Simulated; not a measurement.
# TlBi: how the settings move a single-point run

How sensitive is a single-point run of TlBi to its settings? A reference run comes first, then six runs with altered input. The cell is built on a prototype (h-MgO type) and needn't be the phase found in nature.

Method: reference: DFT, PBEsol, plane waves, PAW.

**1. The starting structure**

The structure is hexagonal, space group P6_3/mmc (No. 194). Conventional cell: a = 5.364 Å, b = 5.364 Å, c = 6.309 Å, α = 90.00°, β = 90.00°, γ = 120.00°. Tl (site symmetry -6m2) has 5 Bi at 3.10 to 3.15 Å as nearest neighbours. Around Bi (site symmetry -6m2) lie 5 Tl at 3.10 to 3.15 Å.

As a file:

```cif
data_structure
_symmetry_space_group_name_H-M 'P 1'
_symmetry_Int_Tables_number 1
_cell_length_a 5.3640
_cell_length_b 5.3640
_cell_length_c 6.3087
_cell_angle_alpha 90.000
_cell_angle_beta 90.000
_cell_angle_gamma 120.000
_cell_volume 157.20
loop_
_atom_site_label
_atom_site_type_symbol
_atom_site_fract_x
_atom_site_fract_y
_atom_site_fract_z
_atom_site_occupancy
Tl1 Tl 0.33333 0.66667 0.25000 1
Tl2 Tl 0.66667 0.33333 0.75000 1
Bi1 Bi 0.66667 0.33333 0.25000 1
Bi2 Bi 0.33333 0.66667 0.75000 1
```

**2. Baseline**

input.yaml

```yaml
crystal:
  lattice:
    - [5.364017903, 0.0, 0.0]
    - [-2.6820089515, 4.6453757704, 0.0]
    - [0.0, 0.0, 6.3087128472]
  atoms:
    - { symbol: Tl, position: [0.3333333333, 0.6666666667, 0.25] }
    - { symbol: Tl, position: [0.6666666667, 0.3333333333, 0.75] }
    - { symbol: Bi, position: [0.6666666667, 0.3333333333, 0.25] }
    - { symbol: Bi, position: [0.3333333333, 0.6666666667, 0.75] }
kpoints:
  mp_grid: { grid: [6, 6, 4] }
hamiltonian:
  xc: pbesol
scf:
  occupations: { method: fermi_dirac, width: 0.02 }
  n_extra_bands: 5
output:
  forces: true
  stress: true
  eigenvalues: true
  write_density: true
  write_potential: true
  elf: true
  volumetric_format: npy
```

Command:

```sh
> dft run input.yaml --threads 4 --pin off --max-ram 3686MiB --backend cpu --events-out ev --progress --plain --runs-dir out
```

From the output:

```text
[...]
Basis set: ecut = 420 eV, 3039 PW (Γ), exchange–correlation on 72×72×90 points (8 copies of the dense FFT grid, shifted against one another)
[...]
k-points: 21 of 144
[...]
SCF iter   1: F=—  HF=-47074.195286 eV  |F-HF|=—  |Δ(HF+E_count)|=         —  Δρ=2.08e-3  dr2=1.08e-2  ethr=1.77e-3  ⟨swp⟩=7.3  Hψ=3239  notcnv=0
preconditioner: auto → LDOS  [metal: Δε(μ)=0.052 eV  Ē_g=15.892 eV  σ=0.020 eV  W_gap=0.46  n_scr=22 (ndim 8)  ℏωp=22.2 eV  f_vac=0.139  D(μ)=2.94/eV (n_scr^D=20)  β→1.0]
SCF iter   2: F=—  HF=-47074.191410 eV  |F-HF|=—  |Δ(HF+E_count)|=   3.88e-3  Δρ=1.52e-3  dr2=2.96e-3  ethr=1.93e-5  ⟨swp⟩=2.8  Hψ=1524  notcnv=0  defer=8
[...]
SCF iter   5: F=—  HF=-47074.190267 eV  |F-HF|=—  |Δ(HF+E_count)|=   2.36e-5  Δρ=3.99e-6  dr2=3.16e-8  ethr=8.82e-9  ⟨swp⟩=2.0  Hψ=1010  notcnv=0  defer=8
SCF iter   6: F=-47074.190267 eV  HF=-47074.190267 eV  |F-HF|=3.64e-11  |Δ(HF+E_count)|=   3.54e-8  Δρ=1.00e-6  dr2=1.11e-9  ethr=5.65e-11  ⟨swp⟩=8.5  Hψ=5171  notcnv=0
[...]
SCF converged after 6 iterations
Free energy (F): -47074.190267 eV
[...]
E sigma→0 (E₀):  -47074.188425 eV
[...]
Fermi energy:    6.959471 eV
[...]
  P = ⅓ Tr σ = -0.9632 GPa (-9.632 kbar)
[...]
```

Wall time 2 s (4 threads of Arm Neoverse V2, shared host); peak memory 0.5 GiB.

**3. A further run, with the input changed**

Edit input.yaml of step 2 so:

```diff
@@ -17,2 +17,3 @@
   n_extra_bands: 5
+  max_iter: 99
 output:
@@ -21,5 +22,4 @@
   eigenvalues: true
-  write_density: true
-  write_potential: true
-  elf: true
-  volumetric_format: npy
+magnetization:
+  spin_polarized: true
+  initial_magnetization: 0.5
```

Command:

```sh
> dft run input.yaml --threads 4 --pin off --max-ram 3686MiB --backend cpu --events-out ev --progress --plain --runs-dir out
```

Standard output (excerpt; [...] marks lines left out):

```text
Warning: the band count 33 (scf.n_extra_bands) hosts the net moment |M| = 0.5000 μB (N_el = 56) but caps the reachable moment at 2·n_bands − N_el = 10.0000 μB, below the 34 bands that the automatic rule leaves for it — a moment growing past the seed, or the majority channel's smearing [...]
Warning: RAYON_NUM_THREADS=4 ignored (pool sized by the plan → 4); use --threads N
scf.n_extra_bands = 5 over 28 filled bands (N_el = 56.0): the run solves 33 bands
[...]
Pseudopotentials: kind: paw
Pseudopotential: Tl, paw, valence charge 13, recommended cutoff 420 eV (normal), Tl.paw
Pseudopotential: Bi, paw, valence charge 15, recommended cutoff 420 eV (normal), Bi.paw
Functional definition: PBEsol
[...]
Crystal: 4 atoms, lattice volume = 157.200 Å³
Basis set: ecut = 420 eV, 3039 PW (Γ), exchange–correlation on 72×72×90 points (8 copies of the dense FFT grid, shifted against one another)
Bands: 33, of which v1, the nominal top of the filled ones, is band 28 counted from 1 (27 counted from 0)
Symmetry: 24 space group operations
Space group: P63/mmc (ITA 194), of the structure as read, at distance tolerance 5.4e-5 Å
Magnetic group: BNS 194.263 (UNI 1493), of the structure as read, at distance tolerance 5.4e-5 Å
k-points: 21 of 144
[...]
Starting moments: Σ|m| = 0.5 μB on 4 of 4 sites
[...]
SCF iter   1: F=—  HF=-47074.229960 eV  |F-HF|=—  |Δ(HF+E_count)|=         —  Δρ=9.40e-3 (↑9.40e-3 ↓5.53e-3)  dr2=3.53e-1  dr2_m=2.00e-2  M=0.500 μB ∫|m|=0.500 μB  β_m=1.00  ethr=6.28e-4  ⟨swp⟩=1.0  Hψ=7971  notcnv=0
[...]
spin=Collinear: Kerker preconditioning applied to the charge; magnetization (m = ρ↑ − ρ↓) channel mixes plain (no charge-response kernel on spin).
[...]
spin-set hold released at iteration 8 (site moments contracting): the magnetisation degrees of freedom join the quasi-Newton model from the next iteration; the mixer history was flushed
[...]
SCF iter  15: F=-47074.190267 eV  HF=-47074.190267 eV  |F-HF|=2.02e-9  |Δ(HF+E_count)|=   6.14e-9  Δρ=2.64e-7 (↑2.52e-7 ↓2.64e-7)  dr2=4.28e-10  dr2_m=2.16e-11  M=0.000 μB ∫|m|=0.000 μB  ethr=6.77e-12  ⟨swp⟩=3.0  Hψ=2977  notcnv=0
[...]
WARN: the starting moments were not kept: the SCF closed with an absolute magnetisation of 1.5e-5 μB, where they sum to 0.5 μB in size (4 sites). That is at most 0.1 of that sum. Measured as dr2_m measures the in/out step, that magnetisation stands 7.4e-12 eV from none, at or under the [...]
SCF converged after 15 iterations
Magnetization: 0.0000 μB (28.0000 up, 28.0000 down)
Absolute magnetization: 0.0000 μB (∫|ρ↑−ρ↓|, with the PAW one-centre terms)
Spin contamination: 0.0000 ħ² per cell (⟨S²⟩ above its minimum at these occupations)
Per-site moments (μB) at R_I (Å): [(2.859389720126224e-7, 1.2774783368534735), (2.8593897216613186e-7, 1.2774783368534735), (3.125777206109655e-6, 1.2774783368534735), (3.1257772059378277e-6, 1.2774783368534735)]
Free energy (F): -47074.190267 eV
[...]
E sigma→0 (E₀):  -47074.188425 eV
Entropy (-TS):   -0.003683 eV (-0.921 meV/atom)
Fermi energy:    6.959464 eV
[...]
--- Forces (eV/Å), atoms counted from 1 ---
  atom   1  Tl     0.00000000     0.00000000    -0.00000000
  atom   2  Tl     0.00000000    -0.00000000     0.00000000
  atom   3  Bi     0.00000000    -0.00000000    -0.00000000
  atom   4  Bi     0.00000000     0.00000000     0.00000000
[...]
--- Stress (GPa, compression-positive) ---
       -0.675102       0.000000      -0.000000
        0.000000      -0.675102      -0.000000
       -0.000000      -0.000000      -1.539423
  P = ⅓ Tr σ = -0.9632 GPa (-9.632 kbar)
--- Band table (eV; the first three rows and the last of 42) ---
[...]
```

Wall time 4.7 s (4 threads of Arm Neoverse V2, shared host); peak memory 0.56 GiB.

**4. Checking the result**

The program finished normally, with warnings (moment headroom below auto, seeded moment not kept). Its log warns: «the band count 33 (scf.n_extra_bands) hosts the net moment |M| = 0.5000 μB (N_el = 56) but caps the reachable moment at 2·n_bands − N_el = 10.0000 μB ...»

The suspect setting: magnetization.spin_polarized is true; magnetization.initial_magnetization is 0.5. The starting moment is not one that the system holds. In a periodic run it is only a start, and the SCF did not keep it. The run ends with a total moment of 0.00 μB.

To undo it: delete magnetization.spin_polarized and magnetization.initial_magnetization (the default then holds).

With the changed spin polarisation the energy stays within 0.5 meV/atom: no moment survives, so both runs end on the same non-magnetic state.

**5. Changed: ecutwfc 350**

Edit input.yaml of step 2 so:

```diff
@@ -21,5 +21,3 @@
   eigenvalues: true
-  write_density: true
-  write_potential: true
-  elf: true
-  volumetric_format: npy
+basis:
+  ecutwfc: 350
```

Command:

```sh
> dft run input.yaml --threads 4 --pin off --max-ram 3686MiB --backend cpu --events-out ev --progress --plain --runs-dir out
```

Standard output (excerpt; [...] marks lines left out):

```text
Warning: basis.ecutwfc = 350 eV is below the records' recommended 420 eV, and the density's cutoff is lower with it unless basis.ecutrho_ratio is high enough to keep the records' density cutoff: compare with a run at a higher cutoff
Warning: RAYON_NUM_THREADS=4 ignored (pool sized by the plan → 4); use --threads N
scf.n_extra_bands = 5 over 28 filled bands (N_el = 56.0): the run solves 33 bands
[...]
Pseudopotentials: kind: paw
Pseudopotential: Tl, paw, valence charge 13, recommended cutoff 420 eV (normal), Tl.paw
Pseudopotential: Bi, paw, valence charge 15, recommended cutoff 420 eV (normal), Bi.paw
Functional definition: PBEsol
[...]
Crystal: 4 atoms, lattice volume = 157.200 Å³
Basis set: ecut = 350 eV, 2317 PW (Γ), exchange–correlation on 72×72×80 points (8 copies of the dense FFT grid, shifted against one another)
Bands: 33, of which v1, the nominal top of the filled ones, is band 28 counted from 1 (27 counted from 0)
Symmetry: 24 space group operations
Space group: P63/mmc (ITA 194), of the structure as read, at distance tolerance 5.4e-5 Å
k-points: 21 of 144
[...]
SCF iter   1: F=—  HF=-47074.182057 eV  |F-HF|=—  |Δ(HF+E_count)|=         —  Δρ=2.18e-3  dr2=1.12e-2  ethr=1.77e-3  ⟨swp⟩=7.0  Hψ=3151  notcnv=0
[...]
SCF iter   6: F=-47074.177697 eV  HF=-47074.177697 eV  |F-HF|=2.68e-9  |Δ(HF+E_count)|=   5.65e-9  Δρ=1.97e-6  dr2=8.24e-9  ethr=1.75e-10  ⟨swp⟩=4.7  Hψ=3030  notcnv=0
[...]
SCF converged after 6 iterations
Free energy (F): -47074.177697 eV
[...]
E sigma→0 (E₀):  -47074.175864 eV
Entropy (-TS):   -0.003667 eV (-0.917 meV/atom)
Fermi energy:    6.960471 eV
[...]
--- Forces (eV/Å), atoms counted from 1 ---
  atom   1  Tl    -0.00000000     0.00000000    -0.00000000
  atom   2  Tl    -0.00000000    -0.00000000     0.00000000
  atom   3  Bi    -0.00000000    -0.00000000    -0.00000000
  atom   4  Bi    -0.00000000     0.00000000     0.00000000
[...]
--- Stress (GPa, compression-positive) ---
       -0.671730       0.000000      -0.000000
        0.000000      -0.671730      -0.000000
       -0.000000      -0.000000      -1.537327
  P = ⅓ Tr σ = -0.9603 GPa (-9.603 kbar)
--- Band table (eV; the first three rows and the last of 21) ---
[...]
```

Run time: 1.3 s. Hardware: 4 threads of Arm Neoverse V2, shared host; peak memory 0.45 GiB.

Changing the cutoff moves the energy by +3.1 meV/atom. The lower cutoff gives the higher energy: the smaller basis describes the state less well. The log warns that the cutoff is under what these potentials recommend, so the shift is basis error.

**6. Variant: ecutwfc 600**

Edit input.yaml of step 2 so:

```diff
@@ -21,5 +21,3 @@
   eigenvalues: true
-  write_density: true
-  write_potential: true
-  elf: true
-  volumetric_format: npy
+basis:
+  ecutwfc: 600
```

Command:

```sh
> dft run input.yaml --threads 4 --pin off --max-ram 3686MiB --backend cpu --events-out ev --progress --plain --runs-dir out
```

Standard output (excerpt; [...] marks lines left out):

```text
Warning: RAYON_NUM_THREADS=4 ignored (pool sized by the plan → 4); use --threads N
scf.n_extra_bands = 5 over 28 filled bands (N_el = 56.0): the run solves 33 bands
[...]
Pseudopotentials: kind: paw
Pseudopotential: Tl, paw, valence charge 13, recommended cutoff 420 eV (normal), Tl.paw
Pseudopotential: Bi, paw, valence charge 15, recommended cutoff 420 eV (normal), Bi.paw
Functional definition: PBEsol
[...]
Crystal: 4 atoms, lattice volume = 157.200 Å³
Basis set: ecut = 600 eV, 5245 PW (Γ), exchange–correlation on 90×90×108 points (8 copies of the dense FFT grid, shifted against one another)
Bands: 33, of which v1, the nominal top of the filled ones, is band 28 counted from 1 (27 counted from 0)
Symmetry: 24 space group operations
Space group: P63/mmc (ITA 194), of the structure as read, at distance tolerance 5.4e-5 Å
k-points: 21 of 144
[...]
SCF iter   1: F=—  HF=-47074.200143 eV  |F-HF|=—  |Δ(HF+E_count)|=         —  Δρ=2.15e-3  dr2=1.12e-2  ethr=1.77e-3  ⟨swp⟩=7.5  Hψ=3285  notcnv=0
[...]
SCF iter   6: F=-47074.195357 eV  HF=-47074.195357 eV  |F-HF|=7.04e-9  |Δ(HF+E_count)|=   2.93e-8  Δρ=1.96e-6  dr2=7.73e-9  ethr=6.58e-11  ⟨swp⟩=4.8  Hψ=2947  notcnv=0
[...]
SCF converged after 6 iterations
Free energy (F): -47074.195357 eV
[...]
E sigma→0 (E₀):  -47074.193515 eV
Entropy (-TS):   -0.003685 eV (-0.921 meV/atom)
Fermi energy:    6.959295 eV
[...]
--- Forces (eV/Å), atoms counted from 1 ---
  atom   1  Tl    -0.00000000     0.00000000    -0.00000000
  atom   2  Tl    -0.00000000    -0.00000000     0.00000000
  atom   3  Bi    -0.00000000    -0.00000000    -0.00000000
  atom   4  Bi     0.00000000     0.00000000     0.00000000
[...]
--- Stress (GPa, compression-positive) ---
       -0.675810       0.000000      -0.000000
        0.000000      -0.675810      -0.000000
       -0.000000      -0.000000      -1.540147
  P = ⅓ Tr σ = -0.9639 GPa (-9.639 kbar)
--- Band table (eV; the first three rows and the last of 21) ---
[...]
```

Run time: 2.3 s. Hardware: 4 threads of Arm Neoverse V2, shared host; peak memory 0.66 GiB.

Changing the cutoff moves the energy by -1.3 meV/atom. More plane waves (600 against 420 eV) lower the energy, so the reference carries about that much basis error.

(Continued in part 2 of 2.)
